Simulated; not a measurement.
# C3H9EuS3 (Eu(SMe)3): the cost of one run

Computed with an electronic-structure code, Gaussian basis. Level: the settings change from run to run.

### 1 The relaxed structure

The geometry comes from an earlier relaxation with PBE0-D4/def2-SVP; it is a stationary point, not always the lowest conformer. Eu takes a core potential in def2 sets; no spin-orbit term is included.

16 atoms, charge 0, spin multiplicity 7.

Atoms are counted from 1 here; the program's logs count them from 0.

Angles: S2–Eu1–C3 35.9°, S2–Eu1–S7 110.2°, S2–Eu1–C8 121.1°, S2–Eu1–S12 109.4°, S2–Eu1–C13 80.2°, C3–Eu1–S7 100.9°, C3–Eu1–C8 92.8°, C3–Eu1–S12 85.8°, C3–Eu1–C13 71.9°, S7–Eu1–C8 35.7°, S7–Eu1–S12 118.7°, S7–Eu1–C13 152.1°, C8–Eu1–S12 83.6°, C8–Eu1–C13 116.5°, S12–Eu1–C13 35.7°, Eu1–S2–C3 83.0°, Eu1–C3–S2 61.1°, Eu1–C3–H4 56.7° and more.

### 2 wB97X/def2-mTZVP

Set apart from the defaults: atoms shaken by 0.08 Å, finite nuclei.

File in.yaml:

```yaml
crystal:
  periodic: [false, false, false]
  atoms:
    - {symbol: Eu, position_ang: [0.198764, 0.808625, 1.197516]}
    - {symbol: S, position_ang: [2.627331, 0.042689, 0.574521]}
    - {symbol: C, position_ang: [1.866588, -0.635784, -0.896141]}
    - {symbol: H, position_ang: [0.726218, -0.766700, -0.901160]}
    - {symbol: H, position_ang: [2.229162, -1.575501, -1.055150]}
    - {symbol: H, position_ang: [2.169957, 0.133266, -1.665400]}
    - {symbol: S, position_ang: [-0.332826, 3.187231, -0.144439]}
    - {symbol: C, position_ang: [-1.627362, 2.342669, -0.962290]}
    - {symbol: H, position_ang: [-1.766273, 1.262936, -0.691462]}
    - {symbol: H, position_ang: [-1.577524, 2.515023, -2.004016]}
    - {symbol: H, position_ang: [-2.696549, 2.672419, -0.831566]}
    - {symbol: S, position_ang: [-1.626671, -1.163787, 0.914961]}
    - {symbol: C, position_ang: [-0.428493, -2.036802, 1.509160]}
    - {symbol: H, position_ang: [0.605134, -1.452817, 1.676304]}
    - {symbol: H, position_ang: [-0.187574, -3.096989, 0.873823]}
    - {symbol: H, position_ang: [-0.505565, -2.466195, 2.541279]}
basis:
  gaussian: {orbitals: def2-mTZVP, nuclear_model: gaussian}
magnetization: {spin_polarized: true, initial_magnetization: 6}
hamiltonian: {xc: {name: wB97X}}
output: {forces: true}
```

Started as:

```sh
dft run in.yaml --threads 4 --pin off --events-out ev --progress --plain --max-ram 6963MiB
```

**Question.** How long does this run take on 4 threads of Arm Neoverse V2, shared host, and how much memory does it need?

About 5.8 min, with a peak of 2.1 GiB.
